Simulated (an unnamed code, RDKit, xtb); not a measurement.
**Isomers of C5H6B2O, a sample narrowed down**

Which of a sample of isomers of C5H6B2O is the most stable in the gas at 298.15 K, and what are its properties? The sample is small against all isomers, and the most stable one of this formula need not be in it.

The funnel: GFN2-xTB relaxations, single points with a density functional, relaxations at r2SCAN-D4/def2-SVP, harmonic vibrations (at GFN2-xTB), and a last energy at a higher level. All values are calculated.

## (1) Possible bonding patterns

Isomers were taken from a list of plausible structures; this is a sample, not all of them. That gives 10 candidates.

| label | SMILES | spin |
| --- | --- | --- |
| c050 | BC1=CBC(C=O)=C1 | singlet |
| c214 | BC1=C(C=O)C=CB1 | singlet |
| c286 | BC1=CB(C=O)C=C1 | singlet |
| c561 | BC1=CC(C=O)=CB1 | singlet |
| c631 | BB1C=CC=C1C=O | singlet |
| c770 | BB1C=CC(C=O)=C1 | singlet |
| c784 | BC1=CC=C(C=O)B1 | singlet |
| c808 | BC1=C(C=O)BC=C1 | singlet |
| c861 | BC1=CBC=C1C=O | singlet |
| c881 | BC1=CC=CB1C=O | singlet |

Candidates are built by distance geometry, with a force field where one applies, in up to four conformers (letters a to d).

## (2) Search with GFN2-xTB

All 19 starts are relaxed the same way. One of them, c561a (taken from a list of positional isomers, embedded by distance geometry and UFF), in full:

Input file start.xyz:

```xyz
14
c561a
C     -0.405089    -1.027522    -0.263260
C      0.816679    -1.526298    -0.371476
C      1.853824    -0.479738    -0.313512
C      3.259699    -0.728085    -0.420698
C      1.283133     0.689655    -0.122477
B     -1.747506    -1.818069    -0.278637
B     -0.266762     0.513999    -0.079114
O      3.721174    -1.915471    -0.549909
H     -1.720275    -3.011459    -0.419077
H     -2.782953    -1.260006    -0.142143
H      1.003369    -2.593300    -0.514904
H      3.938819     0.078622    -0.347444
H      1.820076     1.625484    -0.044347
H     -1.106273     1.318466     0.101436
```

Command:

```
$ xtb start.xyz --gfn 2 --opt
```

What it wrote, cut to the lines that bear on the results:

```text
* xtb version 6.7.1
[...]
          :  # basis functions                  38          :
[...]
          :  # electrons                        38          :
[...]
          :  Hamiltonian                  GFN2-xTB          :
[...]
          :  net charge                          0          :
          :  unpaired electrons                  0          :
[...]
   *** convergence criteria satisfied after 13 iterations ***
[...]
   *** GEOMETRY OPTIMIZATION CONVERGED AFTER 8 ITERATIONS ***
[...]
   *** convergence criteria satisfied after 3 iterations ***
[...]
         ::                     SUMMARY                     ::
         :::::::::::::::::::::::::::::::::::::::::::::::::::::
         :: total energy             -20.181300864109 Eh    ::
         :: gradient norm              0.000742404136 Eh/a0 ::
         :: HOMO-LUMO gap              1.371393485312 eV    ::
         ::.................................................::
         :: SCC energy               -20.468803620998 Eh    ::
         :: -> isotropic ES            0.056369290379 Eh    ::
         :: -> anisotropic ES          0.006093050321 Eh    ::
         :: -> anisotropic XC          0.006382780796 Eh    ::
         :: -> dispersion             -0.009759889395 Eh    ::
         :: repulsion energy           0.287502756890 Eh    ::
         :: add. restraining           0.000000000000 Eh    ::
         :: total charge               0.000000000000 e     ::
         :::::::::::::::::::::::::::::::::::::::::::::::::::::
[...]
        19        2.0000           -0.4012371             -10.9182 (HOMO)
        20                         -0.3508393              -9.5468 (LUMO)
[...]
     #   Z          covCN         q      C6AA      α(0)
     1   6 C        2.811    -0.145    31.712     9.226
     2   6 C        2.970    -0.001    28.045     8.687
     3   6 C        2.996    -0.002    28.053     8.688
     4   6 C        2.760     0.208    23.578     7.952
     5   6 C        2.851    -0.092    30.315     9.024
     6   5 B        2.783     0.222    17.980     7.089
     7   5 B        2.815     0.258    17.458     6.980
     8   8 O        0.856    -0.323    20.203     6.026
     9   1 H        0.939    -0.093     5.329     3.609
    10   1 H        0.939    -0.094     5.341     3.613
    11   1 H        0.926     0.065     2.143     2.289
    12   1 H        0.922     0.015     2.805     2.619
    13   1 H        0.926     0.044     2.392     2.418
    14   1 H        0.941    -0.063     4.421     3.287
[...]
molecular dipole:
                 x           y           z       tot (Debye)
 q only:       -0.638       0.925       0.126
   full:       -0.260       1.074       0.128       2.827
molecular quadrupole (traceless):
[...]
          | TOTAL ENERGY              -20.181300864109 Eh   |
          | GRADIENT NORM               0.000742404136 Eh/α |
          | HOMO-LUMO GAP               1.371393485312 eV   |
           -------------------------------------------------
[...]
```

Hardware: 2 threads of Intel Xeon Platinum 8488C (Sapphire Rapids), shared host.

## (3) Distinct minima at GFN2-xTB

19 of the 19 relaxations converged; 1 ended on a minimum already found. 18 distinct structures remain:

| label | start | SMILES after | spin | energy (kcal/mol) | note |
| --- | --- | --- | --- | --- | --- |
| c808b | drawn | B1C=CC2=C1C=[O+][BH2-]2 | singlet | 0.0 | bonds changed |
| c214b | drawn | B1C=CC2=C1[BH2-][O+]=C2 | singlet | 6.1 | bonds changed |
| c861b | drawn | B1C=C2[BH2-][O+]=CC2=C1 | singlet | 16.8 | bonds changed |
| c631b | drawn | [BH2-]1[O+]=CC2=CC=CB12 | singlet | 26.4 | bonds changed |
| c214a | drawn | BC1=C(C=O)C=CB1 | singlet | 33.1 |  |
| c808a | drawn | BC1=C(C=O)BC=C1 | singlet | 33.7 |  |
| c784b | drawn | BC1=CC=C(C=O)B1 | singlet | 34.2 |  |
| c050a | drawn | BC1=CBC(C=O)=C1 | singlet | 35.1 |  |
| c784a | drawn | BC1=CC=C(C=O)B1 | singlet | 35.2 |  |
| c050b | drawn | BC1=CBC(C=O)=C1 | singlet | 35.4 |  |
| c561a | drawn | BC1=CC(C=O)=CB1 | singlet | 36.2 |  |
| c561b | drawn | BC1=CC(C=O)=CB1 | singlet | 36.6 |  |
| c861a | drawn | BC1=CBC=C1C=O | singlet | 37.3 |  |
| c631a | drawn | BB1C=CC=C1C=O | singlet | 44.1 |  |
| c770a | drawn | BB1C=CC(C=O)=C1 | singlet | 45.8 |  |
| c770b | drawn | BB1C=CC(C=O)=C1 | singlet | 46.3 |  |
| c881b | drawn | BC1=CC=CB1C=O | singlet | 46.9 |  |
| c286a | drawn | BC1=CB(C=O)C=C1 | singlet | 48.7 |  |

## (4) Screening with a density functional

A choice of the minima (the low ones first, few conformers of a pattern, up to a cap) and the lowest that fell apart get a single point at r2SCAN-D4/def2-SVP on the tight-binding geometry, and one at HF/STO-3G for comparison. The lowest singlets are also tried as triplets at the same geometry (label ending in t). The first, c808b:

Input file input.yaml:

```yaml
crystal:
  periodic: [false, false, false]
  atoms:
    - {symbol: C, position_ang: [0.196384, -1.171588, -0.043755]}
    - {symbol: C, position_ang: [1.445365, -1.170255, 0.600208]}
    - {symbol: C, position_ang: [1.753305, -2.495912, 0.891650]}
    - {symbol: C, position_ang: [0.749404, 1.081827, 0.033995]}
    - {symbol: C, position_ang: [-0.181390, 0.200192, -0.378078]}
    - {symbol: B, position_ang: [-0.286839, -2.651507, -0.149415]}
    - {symbol: B, position_ang: [1.923525, 0.295686, 0.746120]}
    - {symbol: O, position_ang: [0.894829, -3.367286, 0.530479]}
    - {symbol: H, position_ang: [-0.369035, -3.053938, -1.262276]}
    - {symbol: H, position_ang: [-1.274170, -2.910898, 0.452695]}
    - {symbol: H, position_ang: [2.653600, -2.846714, 1.387663]}
    - {symbol: H, position_ang: [2.868247, 0.730341, 1.270183]}
    - {symbol: H, position_ang: [0.643355, 2.144896, -0.124847]}
    - {symbol: H, position_ang: [-1.101634, 0.430592, -0.892630]}
basis:
  gaussian:
    orbitals: def2-SVP
hamiltonian:
  xc: r2scan
  dispersion: d4
scf:
  lower_state_search: "off"
output: {orbitals: {seedname: orbitals}}
```

Command:

```
$ dft run input.yaml --threads 2 --pin off --max-ram 5220MiB --events-out events.jsonl --progress --plain --runs-dir runs
```

What it wrote, cut to the lines that bear on the results:

```text
Warning: RAYON_NUM_THREADS=2 ignored (pool sized by the plan → 2); use --threads N
Functional definition: r2SCAN
  name "r2SCAN"
[...]
1589 factors; their error is unknown
[...]
mean field -8669.35537099 eV, -318.5929335838 hartree, gradient 4.6e-6 eV, S^2 0.000000; 0 other end points of the search recorded, 0 dependent functions left out
reference -8669.35538259 eV, -318.5929340100 hartree; 27, 27 occupied and 115, 115 virtual orbitals, 1589 factors
Total energy: -8669.45363100 eV, -318.5965445726 hartree
Checks for a lower state left out: stability, starts, cluster_reference, orbital_swaps, neighbouring_geometries, increment
```

Wall time 2.5 s (2 threads of Intel Xeon Platinum 8488C (Sapphire Rapids), shared host).

Relative energies in kcal/mol, each column from its lowest structure that stays in one piece:

| label | SMILES | spin | GFN2-xTB | HF/STO-3G | r2SCAN-D4/def2-SVP |
| --- | --- | --- | --- | --- | --- |
| c808b | B1C=CC2=C1C=[O+][BH2-]2 | singlet | 0.0 | 0.0 | 0.0 |
| c214b | B1C=CC2=C1[BH2-][O+]=C2 | singlet | 6.1 | 11.6 | 8.8 |
| c861b | B1C=C2[BH2-][O+]=CC2=C1 | singlet | 16.8 | 26.7 | 22.7 |
| c631b | [BH2-]1[O+]=CC2=CC=CB12 | singlet | 26.4 | 48.8 | 23.7 |
| c784a | BC1=CC=C(C=O)B1 | singlet | 35.2 | 45.3 | 32.7 |
| c561a | BC1=CC(C=O)=CB1 | singlet | 36.2 | 44.3 | 32.9 |
| c214a | BC1=C(C=O)C=CB1 | singlet | 33.1 | 50.1 | 33.6 |
| c050a | BC1=CBC(C=O)=C1 | singlet | 35.1 | 46.1 | 35.1 |
| c784b | BC1=CC=C(C=O)B1 | singlet | 34.2 | 51.2 | 35.2 |
| c561b | BC1=CC(C=O)=CB1 | singlet | 36.6 | 45.1 | 35.9 |
| c808a | BC1=C(C=O)BC=C1 | singlet | 33.7 | 51.5 | 35.9 |
| c808bt | B1C=CC2=C1C=[O+][BH2-]2 | triplet | – | – | 36.3 |
| c050b | BC1=CBC(C=O)=C1 | singlet | 35.4 | 46.2 | 36.4 |
| c214bt | B1C=CC2=C1[BH2-][O+]=C2 | triplet | – | – | 39.2 |
| c861a | BC1=CBC=C1C=O | singlet | 37.3 | 47.6 | 39.3 |
| c861bt | B1C=C2[BH2-][O+]=CC2=C1 | triplet | – | – | 42.9 |

## (5) Third filter: density-functional geometries

4 candidates are relaxed at r2SCAN-D4/def2-SVP (chosen among the lowest in one piece). The first, c808b:

Edit input.yaml of step 4 so:

```diff
@@ -20,2 +20,3 @@
     orbitals: def2-SVP
+total_charge: 0
 hamiltonian:
@@ -23,4 +24,7 @@
   dispersion: d4
+relax:
+  f_tol: 0.006
 scf:
   lower_state_search: "off"
-output: {orbitals: {seedname: orbitals}}
+magnetization:
+  spin_polarized: false
```

Command:

```
$ dft run input.yaml --threads 2 --pin off --max-ram 5220MiB --events-out events.jsonl --progress --plain --runs-dir runs
```

What it wrote, cut to the lines that bear on the results:

```text
Warning: RAYON_NUM_THREADS=2 ignored (pool sized by the plan → 2); use --threads N
[...]
[... 2 set-up lines as earlier in the session ...]
[...]
1589 factors; their error is unknown
[...]
mean field -8669.35536970 eV, -318.5929335365 hartree, gradient 2.6e-6 eV, S^2 0.000000; 0 other end points of the search recorded, 0 dependent functions left out
[...]
reference -8669.35538130 eV, -318.5929339626 hartree; 27, 27 occupied and 115, 115 virtual orbitals, 1589 factors
relax step   1: F+E_penalty+E_count = -8669.45361812 eV  Δ(F+E_penalty+E_count) = +0.000e0 eV  max|allowed force component| = 9.028e-1 eV/Å  Δτ_max = 0.0000 Å  (21 SCF iters, accepted)
[...]
relax step   7: F+E_penalty+E_count = -8669.56419725 eV  Δ(F+E_penalty+E_count) = -8.616e-5 eV  max|allowed force component| = 1.304e-2 eV/Å  Δτ_max = 0.0071 Å  (24 SCF iters, accepted)
[...]
Atom 5 at    -0.271692    -2.657577    -0.156343 Å, force     0.000590     0.000140    -0.002014 eV/Å
Atom 6 at     1.924295     0.305231     0.743767 Å, force     0.001836    -0.000279     0.001026 eV/Å
Atom 7 at     0.902191    -3.387316     0.534155 Å, force     0.002143    -0.000101     0.000380 eV/Å
Atom 8 at    -0.386326    -3.071627    -1.306476 Å, force     0.000409    -0.001153     0.000073 eV/Å
Atom 9 at    -1.314924    -2.915629     0.436847 Å, force    -0.000882     0.000718     0.000214 eV/Å
Atom 10 at     2.664471    -2.890808     1.425479 Å, force     0.000088    -0.000622     0.000832 eV/Å
Atom 11 at     2.922260     0.762950     1.239205 Å, force    -0.000327     0.000038    -0.001188 eV/Å
Atom 12 at     0.624420     2.186103    -0.122179 Å, force    -0.000069    -0.000033    -0.000072 eV/Å
Atom 13 at    -1.126620     0.438159    -0.896447 Å, force     0.000019     0.000008     0.000600 eV/Å
Dipole moment:     0.228844     0.454199     0.079637 e Å
Checks for a lower state left out: stability, starts, cluster_reference, orbital_swaps, neighbouring_geometries, increment
```

It took 23 s on 2 threads of Intel Xeon Platinum 8488C (Sapphire Rapids), shared host.

Energy change by step (eV): 0.0000, -0.0999, -0.1087, -0.1092, -0.1104, -0.1105, -0.1106, -0.1107.

After the run. Bond lengths: C1–C2 1.410 Å, C2–C3 1.404 Å, C1–C5 1.484 Å, C4–C5 1.360 Å, C1–B6 1.557 Å, C2–B7 1.558 Å, C4–B7 1.598 Å, C3–O8 1.288 Å, B6–O8 1.545 Å, B6–H9 1.228 Å, B6–H10 1.228 Å, C3–H11 1.099 Å, B7–H12 1.205 Å, C4–H13 1.094 Å, C5–H14 1.095 Å. Some angles: C1–C2–C3 106.9°, C1–C2–B7 107.9°, C3–C2–B7 145.2°, C2–C1–C5 109.9°, C2–C1–B6 108.2°, C5–C1–B6 141.8°, C2–C3–O8 115.8°, C1–C5–C4 111.6°, C5–C4–B7 107.9°, C1–B6–O8 100.3°.

## (6) Ranking at r2SCAN-D4/def2-SVP

| label | spin | r2SCAN-D4/def2-SVP (kcal/mol) | r2SCAN-D4/def2-SVP, relaxed (kcal/mol) | time |
| --- | --- | --- | --- | --- |
| c808b | singlet | 0.0 | 0.0 | 23 s |
| c214b | singlet | 8.8 | 8.5 | 39 s |
| c861b | singlet | 22.7 | 20.7 | 74 s |
| c631b | singlet | 23.7 | 23.3 | 39 s |

c808b: Bond lengths: C1–C2 1.410 Å, C2–C3 1.404 Å, C1–C5 1.484 Å, C4–C5 1.360 Å, C1–B6 1.557 Å, C2–B7 1.558 Å, C4–B7 1.598 Å, C3–O8 1.288 Å, B6–O8 1.545 Å, B6–H9 1.228 Å, B6–H10 1.228 Å, C3–H11 1.099 Å, B7–H12 1.205 Å, C4–H13 1.094 Å, C5–H14 1.095 Å. Some angles: C1–C2–C3 106.9°, C1–C2–B7 107.9°, C3–C2–B7 145.2°, C2–C1–C5 109.9°, C2–C1–B6 108.2°, C5–C1–B6 141.8°, C2–C3–O8 115.8°, C1–C5–C4 111.6°, C5–C4–B7 107.9°, C1–B6–O8 100.3°.

c214b: Bond lengths: C1–C2 1.394 Å, C2–C3 1.410 Å, C2–C4 1.490 Å, C4–C5 1.361 Å, C1–B6 1.551 Å, C1–B7 1.614 Å, C5–B7 1.570 Å, C3–O8 1.286 Å, B6–O8 1.546 Å, B6–H9 1.230 Å, B6–H10 1.230 Å, C3–H11 1.099 Å, C4–H12 1.097 Å, C5–H13 1.093 Å, B7–H14 1.204 Å. Some angles: C1–C2–C3 109.4°, C1–C2–C4 113.0°, C3–C2–C4 137.6°, C2–C1–B6 106.3°, C2–C1–B7 103.7°, B6–C1–B7 150.0°, C2–C3–O8 114.1°, C2–C4–C5 110.9°, C4–C5–B7 107.7°, C1–B6–O8 101.7°.

c861b: Bond lengths: C1–C2 1.371 Å, C1–C4 1.521 Å, C3–C4 1.354 Å, C4–C5 1.434 Å, C1–B6 1.585 Å, C2–B7 1.537 Å, C3–B7 1.647 Å, C5–O8 1.253 Å, B6–O8 1.676 Å, B6–H9 1.219 Å, B6–H10 1.219 Å, C2–H11 1.093 Å, B7–H12 1.206 Å, C3–H13 1.095 Å, C5–H14 1.102 Å. Some angles: C1–C2–B7 108.4°, C2–C1–C4 109.4°, C2–C1–B6 144.2°, C4–C1–B6 106.5°, C1–C4–C3 114.0°, C1–C4–C5 108.9°, C3–C4–C5 137.1°, C4–C3–B7 103.3°, C4–C5–O8 114.5°, C1–B6–O8 98.1°.

c631b: Bond lengths: C1–C2 1.374 Å, C2–C3 1.465 Å, C3–C4 1.381 Å, C4–C5 1.410 Å, C1–B7 1.549 Å, C4–B7 1.589 Å, B6–B7 1.713 Å, C5–O8 1.269 Å, B6–O8 1.605 Å, B6–H9 1.227 Å, B6–H10 1.218 Å, C1–H11 1.092 Å, C2–H12 1.096 Å, C3–H13 1.099 Å, C5–H14 1.102 Å. Some angles: C1–C2–C3 111.8°, C2–C1–B7 102.9°, C2–C3–C4 112.3°, C3–C4–C5 135.6°, C3–C4–B7 100.2°, C5–C4–B7 112.0°, C4–C5–O8 115.8°, C1–B7–C4 106.0°, C1–B7–B6 152.2°, C4–B7–B6 97.0°.

## (7) Harmonic analysis of the finalists

The lowest few in one piece go on as finalists. In this search the thermal terms come from GFN2-xTB at its own nearest minimum. The first, c808b:

Input file start.xyz:

```xyz
14
c808b
C      0.208216    -1.181744    -0.036259
C      1.453100    -1.175247     0.624995
C      1.768142    -2.512743     0.914738
C      0.738360     1.109459     0.036717
C     -0.190947     0.206225    -0.376208
B     -0.271692    -2.657577    -0.156343
B      1.924295     0.305231     0.743767
O      0.902191    -3.387316     0.534155
H     -0.386326    -3.071627    -1.306476
H     -1.314924    -2.915629     0.436847
H      2.664471    -2.890808     1.425479
H      2.922260     0.762950     1.239205
H      0.624420     2.186103    -0.122179
H     -1.126620     0.438159    -0.896447
```

Command:

```
$ xtb start.xyz --gfn 2 --ohess tight
```

What it wrote, cut to the lines that bear on the results:

```text
* xtb version 6.7.1
[...]
          :  # basis functions                  38          :
[...]
          :  # electrons                        38          :
[...]
          :  Hamiltonian                  GFN2-xTB          :
[...]
          :  net charge                          0          :
          :  unpaired electrons                  0          :
[...]
   *** convergence criteria satisfied after 14 iterations ***
[...]
   *** GEOMETRY OPTIMIZATION CONVERGED AFTER 7 ITERATIONS ***
[...]
   *** convergence criteria satisfied after 3 iterations ***
[...]
         ::                     SUMMARY                     ::
         :::::::::::::::::::::::::::::::::::::::::::::::::::::
         :: total energy             -20.238998825466 Eh    ::
         :: gradient norm              0.000408558684 Eh/a0 ::
         :: HOMO-LUMO gap              1.731678394793 eV    ::
         ::.................................................::
         :: SCC energy               -20.519277487607 Eh    ::
         :: -> isotropic ES            0.055712166662 Eh    ::
         :: -> anisotropic ES          0.005653252944 Eh    ::
         :: -> anisotropic XC          0.007174719464 Eh    ::
         :: -> dispersion             -0.010336432391 Eh    ::
         :: repulsion energy           0.280278662141 Eh    ::
         :: add. restraining           0.000000000000 Eh    ::
         :: total charge               0.000000000000 e     ::
         :::::::::::::::::::::::::::::::::::::::::::::::::::::
[...]
        19        2.0000           -0.3881349             -10.5617 (HOMO)
        20                         -0.3244968              -8.8300 (LUMO)
[...]
molecular dipole:
                 x           y           z       tot (Debye)
 q only:        0.182       0.551       0.046
   full:        0.340       0.638       0.122       1.864
molecular quadrupole (traceless):
[...]
          | TOTAL ENERGY              -20.238998825460 Eh   |
          | TOTAL ENTHALPY            -20.134638488557 Eh   |
          | TOTAL FREE ENERGY         -20.173515923426 Eh   |
          | GRADIENT NORM               0.000408412587 Eh/α |
[...]
```

## (8) Thermal terms of the finalists

As xtb prints them, at 298.15 K, with its own treatment of low modes:

| label | SMILES | spin | lowest mode (cm⁻¹) | zero-point (kcal/mol) | G − E (kcal/mol) |
| --- | --- | --- | --- | --- | --- |
| c808b | B1C=CC2=C1C=[O+][BH2-]2 | singlet | 106 | 60.5 | 41.1 |
| c214b | B1C=CC2=C1[BH2-][O+]=C2 | singlet | 87 | 60.3 | 40.8 |
| c861b | B1C=C2[BH2-][O+]=CC2=C1 | singlet | 160i | 60.0 | 41.1 |
| c631b | [BH2-]1[O+]=CC2=CC=CB12 | singlet | 155 | 61.0 | 41.8 |

c861b keeps an imaginary mode, so the thermal terms were not taken at a true minimum.

## (9) The final energy

Each finalist gets a single point at CCSD(T)/def2-SVP + MP2/def2-TZVPP - MP2/def2-SVP.

c808b, CCSD(T)/def2-SVP:

Input file input.yaml:

```yaml
crystal:
  periodic: [false, false, false]
  atoms:
    - {symbol: C, position_ang: [0.208216, -1.181744, -0.036259]}
    - {symbol: C, position_ang: [1.453100, -1.175247, 0.624995]}
    - {symbol: C, position_ang: [1.768142, -2.512743, 0.914738]}
    - {symbol: C, position_ang: [0.738360, 1.109459, 0.036717]}
    - {symbol: C, position_ang: [-0.190947, 0.206225, -0.376208]}
    - {symbol: B, position_ang: [-0.271692, -2.657577, -0.156343]}
    - {symbol: B, position_ang: [1.924295, 0.305231, 0.743767]}
    - {symbol: O, position_ang: [0.902191, -3.387316, 0.534155]}
    - {symbol: H, position_ang: [-0.386326, -3.071627, -1.306476]}
    - {symbol: H, position_ang: [-1.314924, -2.915629, 0.436847]}
    - {symbol: H, position_ang: [2.664471, -2.890808, 1.425479]}
    - {symbol: H, position_ang: [2.922260, 0.762950, 1.239205]}
    - {symbol: H, position_ang: [0.624420, 2.186103, -0.122179]}
    - {symbol: H, position_ang: [-1.126620, 0.438159, -0.896447]}
basis:
  gaussian:
    orbitals: def2-SVP
correlation:
  method: ccsd_t
  frozen_orbitals: {B: 1, C: 1, O: 1, H: 0}
```

Command:

```
$ dft run input.yaml --threads 2 --pin off --max-ram 5220MiB --events-out events.jsonl --progress --plain --runs-dir runs
```

What it wrote, cut to the lines that bear on the results:

```text
Warning: RAYON_NUM_THREADS=2 ignored (pool sized by the plan → 2); use --threads N
Functional definition: HF
  name "HF"
[...]
1459 factors; integrals over basis functions are off by at most 1.3e-3 eV
[...]
mean field -8619.97627739 eV, -316.7782853642 hartree, gradient 1.7e-6 eV, S^2 0.000000; 0 other end points of the search recorded, 0 dependent functions left out; unrestricted orbitals would lower it
8 core orbitals not correlated: weight in the atoms' cores, before any rotation towards them, 1.000 or more for the frozen orbitals, at most 0.000 for the correlated occupied ones
reference -8619.97627739 eV, -316.7782853642 hartree; 19, 19 occupied and 115, 115 virtual orbitals, 1459 factors
second order -26.64955215 eV of doubles, -0.00000000 eV of singles
cycle   1  -27.11365850 eV  change   -4.6e-1 eV  update   1.6e-1
[...]
cycle  13  -28.19907465 eV  change   -1.6e-5 eV  update   1.7e-5
perturbative correction -1.22646319 eV, -0.0450716907 hartree
Total energy: -8649.40181522 eV, -317.8596539341 hartree
```

It took 45 s on 2 threads of Intel Xeon Platinum 8488C (Sapphire Rapids), shared host; peak memory 1.2 GiB.

[end of part 1 of 2]
